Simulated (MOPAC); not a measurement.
# PM6-DH2X run of C2H6Cl4Ga2O2 (SMILES C[O+]1[Ga-]([Cl])([Cl])[O+](C)[Ga-]1([Cl])[Cl])

What is the adiabatic ionisation energy of C2H6Cl4Ga2O2 at PM6-DH2X? 

Program for the calculation: MOPAC 23.2.5.

9 further runs of the same task are left out: 1 that didn't finish, 8 set aside as unsound or not needed.

### Step 1. The molecule

C2H6Cl4Ga2O2: 16 atoms, total charge 0, spin state singlet. SMILES: `C[O+]1[Ga-]([Cl])([Cl])[O+](C)[Ga-]1([Cl])[Cl]`. All atoms were displaced at random from a relaxed shape. The run starts from this shape.

Bond lengths: C1–O2 1.416 Å, O2–Ga3 1.897 Å, Ga3–Cl4 2.142 Å, Ga3–Cl5 2.111 Å, Ga3–O6 1.898 Å, O6–C7 1.420 Å, O2–Ga8 1.920 Å, O6–Ga8 1.909 Å, Ga8–Cl9 2.147 Å, Ga8–Cl10 2.138 Å, C1–H11 1.090 Å, C1–H12 1.082 Å, C1–H13 1.083 Å, C7–H14 1.090 Å, C7–H15 1.119 Å, C7–H16 1.092 Å. Some angles: C1–O2–Ga3 128.6°, C1–O2–Ga8 125.7°, Ga3–O2–Ga8 98.0°, O2–Ga3–Cl4 108.7°, O2–Ga3–Cl5 116.3°, O2–Ga3–O6 82.2°, Cl4–Ga3–Cl5 118.7°, Cl4–Ga3–O6 114.1°, Cl5–Ga3–O6 111.4°, Ga3–O6–C7 125.7°.

### Step 2. A geometry optimisation at PM6-DH2X

File job.mop:

```
PRECISE DISP MULLIK GNORM=0.02 EF CYCLES=300 PM6-DH2X THREADS=1 AUX(PRECISION=6)
C2H6Cl4Ga2O2 optimise

C     -1.380938     1.129415     1.904064
O     -0.497151     0.396265     1.075630
Ga     1.001662     1.024776     0.096721
Cl     0.569072     2.992778    -0.631377
Cl     2.896816     0.655137     0.949862
O      0.489689    -0.369338    -1.084603
C      1.368599    -1.123506    -1.906101
Ga    -0.990216    -1.048941    -0.088050
Cl    -2.902085    -0.618679    -0.965412
Cl    -0.580650    -3.020572     0.630886
H     -1.196312     0.868810     2.946361
H     -1.194504     2.187816     1.777900
H     -2.412370     0.922176     1.645118
H      1.177435    -0.869882    -2.948821
H      2.440741    -0.927086    -1.654063
H      1.189333    -2.193526    -1.781871
```

Run with:

```bash
$ mopac job.mop
```

job.out:

```text
MOPAC v23.2.5
PM6-DH2X CALCULATION RESULTS
[...]
 *  GNORM      - EXIT WHEN GRADIENT NORM DROPS BELOW 0.020
[...]
           Empirical Formula: C2 H6 O2 Ga2 Cl4  =    16 atoms
      MOLECULAR POINT GROUP   :   C2h
[...]
          *                 WARNING                   *
          *                                           *
[...]
          *              END OF WARNING               *
          *                                           *
[...]
 CYCLE:     1 TIME:   0.016 TIME LEFT:  2.00D  GRAD.:   116.683 HEAT: -259.2167
[...]
 CYCLE:   151 TIME:   0.012 TIME LEFT:  2.00D  GRAD.:     0.019 HEAT: -273.3693
[...]
     SCF FIELD WAS ACHIEVED
[...]
                              SUM =       -273.36929 KCAL/MOL = FINAL HEAT OF FORMATION
          TOTAL ENERGY            =      -2054.11460 EV
          ELECTRONIC ENERGY       =      -8737.39131 EV
          CORE-CORE REPULSION     =       6683.27670 EV
          COSMO AREA              =        223.43 SQUARE ANGSTROMS
          COSMO VOLUME            =        252.94 CUBIC ANGSTROMS
          GRADIENT NORM           =          0.01884          =       0.00471 PER ATOM
          IONIZATION POTENTIAL    =         11.330510 EV
          HOMO LUMO ENERGIES (EV) =        -11.331 -2.374
          NO. OF FILLED LEVELS    =         30
          MOLECULAR WEIGHT        =        343.3502         POINT GROUP:  C2h
[...]
              NET ATOMIC CHARGES AND DIPOLE CONTRIBUTIONS
  ATOM NO.   TYPE          CHARGE      No. of ELECS.   s-Pop       p-Pop       d-Pop
    1          C          -0.159574        4.1596     1.09984     3.05973
    2          O          -0.427590        6.4276     1.77469     4.65290
    3         Ga           0.361968        2.6380     1.12524     1.51279
    4         Cl          -0.115012        7.1150     1.99322     5.11919     0.00260
    5         Cl          -0.115092        7.1151     1.99322     5.11927     0.00260
    6          O          -0.427258        6.4273     1.77479     4.65246
    7          C          -0.159661        4.1597     1.09986     3.05980
    8         Ga           0.361971        2.6380     1.12524     1.51279
    9         Cl          -0.115018        7.1150     1.99322     5.11919     0.00260
   10         Cl          -0.115087        7.1151     1.99322     5.11926     0.00260
   11          H           0.151978        0.8480     0.84802
   12          H           0.151966        0.8480     0.84803
[...]
 DIPOLE           X         Y         Z       TOTAL
 POINT-CHG.     0.004    -0.005     0.009     0.011
 HYBRID         0.001    -0.000    -0.000     0.001
 SUM            0.005    -0.006     0.008     0.011
[...]
 * JOB ENDED NORMALLY *
[...]
```

Run time: 2.3 s. Hardware: 1 thread of Arm Neoverse V2, shared host.

Step by step:

```tsv
step	energy from the first frame kept (eV)	largest force (eV/Å)
0	0.0000	3.2758
7	-0.4710	0.5583
14	-0.5016	0.0665
21	-0.5034	0.0409
28	-0.5038	0.0035
35	-0.5039	0.0014
42	-0.5039	0.0032
49	-0.5039	0.0043
56	-0.5045	0.0330
63	-0.5133	0.0922
70	-0.5356	0.0844
77	-0.5576	0.2826
84	-0.5670	0.0949
91	-0.5717	0.0657
98	-0.5816	0.1211
105	-0.5982	0.1408
112	-0.6126	0.0555
119	-0.6133	0.0111
126	-0.6136	0.0100
133	-0.6136	0.0119
140	-0.6137	0.0010
147	-0.6137	0.0022
150	-0.6137	0.0005
```

After the run. Bond lengths: C1–O2 1.445 Å, O2–Ga3 1.965 Å, Ga3–Cl4 2.104 Å, Ga3–Cl5 2.104 Å, Ga3–O6 1.965 Å, O6–C7 1.445 Å, O2–Ga8 1.965 Å, O6–Ga8 1.965 Å, Ga8–Cl9 2.104 Å, Ga8–Cl10 2.104 Å, C1–H11 1.100 Å, C1–H12 1.100 Å, C1–H13 1.099 Å, C7–H14 1.100 Å, C7–H15 1.100 Å, C7–H16 1.099 Å. Some angles: C1–O2–Ga3 118.4°, C1–O2–Ga8 118.4°, Ga3–O2–Ga8 106.0°, O2–Ga3–Cl4 110.9°, O2–Ga3–Cl5 109.7°, O2–Ga3–O6 74.0°, Cl4–Ga3–Cl5 128.5°, Cl4–Ga3–O6 109.7°, Cl5–Ga3–O6 110.9°, Ga3–O6–C7 118.4°.

### Step 3. The doublet cation: a structure relaxation at PM6-DH2X

File calc.mop:

```
CYCLES=300 UHF GNORM=0.05 DISP CHARGE=1 PM6-DH2X AUX(PRECISION=9) THREADS=1
C2H6Cl4Ga2O2

C     -1.338387 1     1.115219 1     1.774240 1
O     -0.390880 1     0.273703 1     1.080407 1
Ga     1.079870 1     1.132967 1     0.100287 1
Cl     0.495551 1     3.019001 1    -0.626896 1
Cl     2.922349 1     0.568974 1     0.945622 1
O      0.390372 1    -0.276563 1    -1.083005 1
C      1.339847 1    -1.120557 1    -1.771257 1
Ga    -1.082878 1    -1.133322 1    -0.104295 1
Cl    -2.923212 1    -0.563339 1    -0.950241 1
Cl    -0.504281 1    -3.021739 1     0.621304 1
H     -1.994426 1     0.452044 1     2.357646 1
H     -0.764503 1     1.741995 1     2.473067 1
H     -1.923256 1     1.735129 1     1.080124 1
H      0.767978 1    -1.748680 1    -2.470534 1
H      1.998527 1    -0.459398 1    -2.353982 1
H      1.921874 1    -1.739122 1    -1.073542 1
```

Run with:

```bash
$ mopac calc.mop
```

calc.out, shortened:

```text
MOPAC v23.2.5
PM6-DH2X CALCULATION RESULTS
[...]
 *  GNORM      - EXIT WHEN GRADIENT NORM DROPS BELOW 0.050
[...]
           Empirical Formula: C2 H6 O2 Ga2 Cl4  =    16 atoms
      MOLECULAR POINT GROUP   :   C2h
[...]
 CYCLE:     1 TIME:   0.109 TIME LEFT:  2.00D  GRAD.:   123.019 HEAT: -30.94746
[...]
 CYCLE:   106 TIME:   0.012 TIME LEFT:  2.00D  GRAD.:     0.046 HEAT: -47.54603
[...]
     SCF FIELD WAS ACHIEVED
[...]
                              SUM =        -47.54603 KCAL/MOL = FINAL HEAT OF FORMATION
          TOTAL ENERGY            =      -2044.33096 EV
          ELECTRONIC ENERGY       =      -8757.28477 EV
          CORE-CORE REPULSION     =       6712.95382 EV
          COSMO AREA              =        222.77 SQUARE ANGSTROMS
          COSMO VOLUME            =        253.00 CUBIC ANGSTROMS
          GRADIENT NORM           =          0.04629          =       0.01157 PER ATOM
          IONIZATION POTENTIAL    =         15.158168 EV
          ALPHA SOMO LUMO (EV)    =        -15.161 -6.575
          BETA  SOMO LUMO (EV)    =        -15.158 -7.935
          NO. OF ALPHA ELECTRONS  =         30
          NO. OF BETA  ELECTRONS  =         29
          MOLECULAR WEIGHT        =        343.3502         POINT GROUP:  Cs
[...]
              NET ATOMIC CHARGES AND DIPOLE CONTRIBUTIONS
  ATOM NO.   TYPE          CHARGE      No. of ELECS.   s-Pop       p-Pop       d-Pop
    1          C          -0.275952        4.2760     1.12081     3.15514
    2          O          -0.035982        6.0360     1.83860     4.19738
    3         Ga           0.264949        2.7351     1.17989     1.55516
    4         Cl           0.043963        6.9560     1.99366     4.95934     0.00304
    5         Cl           0.026959        6.9730     1.99378     4.97630     0.00296
    6          O          -0.429990        6.4300     1.76292     4.66707
    7          C          -0.161314        4.1613     1.10878     3.05253
    8         Ga           0.264646        2.7354     1.17989     1.55546
    9         Cl           0.043567        6.9564     1.99366     4.95973     0.00304
   10         Cl           0.026987        6.9730     1.99378     4.97627     0.00296
   11          H           0.223400        0.7766     0.77660
   12          H           0.222205        0.7778     0.77780
[...]
                    (S**2)  =    0.767675
[...]
 * JOB ENDED NORMALLY *
[...]
```

Run time: 1.9 s. Hardware: 1 thread of Arm Neoverse V2, shared host.

The path in brief:

```tsv
step	energy from the first frame kept (eV)	largest force (eV/Å)
0	0.0000	2.9441
5	-0.6037	0.5236
10	-0.6451	0.2133
15	-0.6679	0.1444
20	-0.6750	0.0719
25	-0.6837	0.0722
30	-0.6910	0.0756
35	-0.6967	0.0491
40	-0.6983	0.0331
45	-0.6999	0.0251
50	-0.7037	0.0710
55	-0.7059	0.1140
60	-0.7096	0.0439
65	-0.7142	0.0770
70	-0.7179	0.0259
75	-0.7190	0.0186
80	-0.7196	0.0083
85	-0.7197	0.0056
90	-0.7196	0.0192
95	-0.7198	0.0018
100	-0.7198	0.0018
105	-0.7198	0.0011
```

After the run. Bond lengths: C1–O2 1.365 Å, O2–Ga3 2.122 Å, Ga3–Cl4 2.068 Å, Ga3–Cl5 2.071 Å, Ga3–O6 1.956 Å, O6–C7 1.459 Å, O2–Ga8 2.122 Å, O6–Ga8 1.956 Å, Ga8–Cl9 2.068 Å, Ga8–Cl10 2.071 Å, C1–H11 1.112 Å, C1–H12 1.111 Å, C1–H13 1.145 Å, C7–H14 1.103 Å, C7–H15 1.103 Å, C7–H16 1.099 Å. Some angles: C1–O2–Ga3 128.2°, C1–O2–Ga8 128.3°, Ga3–O2–Ga8 103.5°, O2–Ga3–Cl4 98.6°, O2–Ga3–Cl5 106.6°, O2–Ga3–O6 69.2°, Cl4–Ga3–Cl5 140.3°, Cl4–Ga3–O6 105.7°, Cl5–Ga3–O6 111.6°, Ga3–O6–C7 116.2°.

### Step 4. Summary of results

At PM6-DH2X:

| quantity | value |
| --- | --- |
| run 1, PM6-DH2X: total energy at the end | -75.48732 Eh |
| run 1, PM6-DH2X: dipole moment | 0.01 D |
| run 1, PM6-DH2X: HOMO energy | -11.33 eV |
| run 1, PM6-DH2X: LUMO energy | -2.37 eV |
| run 1, PM6-DH2X: HOMO–LUMO gap | 8.96 eV |
| run 1, PM6-DH2X: dispersion energy | -12.83 kJ/mol |
| run 1, PM6-DH2X: heat of formation | -273.4 kcal/mol |
| doublet cation: total energy at the end | -75.12778 Eh |
| doublet cation: HOMO energy (over α and β) | -15.16 eV |
| doublet cation: LUMO energy (over α and β) | -7.93 eV |
| doublet cation: dispersion energy | -11.97 kJ/mol |
| doublet cation: heat of formation | -47.5 kcal/mol |
| doublet cation: ⟨S²⟩ | 0.768 |
| adiabatic ionisation energy (to the doublet cation, no zero-point term) | 9.793 eV |

**Reading.** The adiabatic ionisation energy (to the doublet cation, no zero-point term) is 9.79 eV (226 kcal/mol). The optimisation (run 1, PM6-DH2X) took 150 steps and changed the energy by -0.614 eV. Mulliken charges (run 1, PM6-DH2X) run from -0.46 on O2 to +0.38 on Ga3. The optimisation (doublet cation) took 105 steps and changed the energy by -0.720 eV.
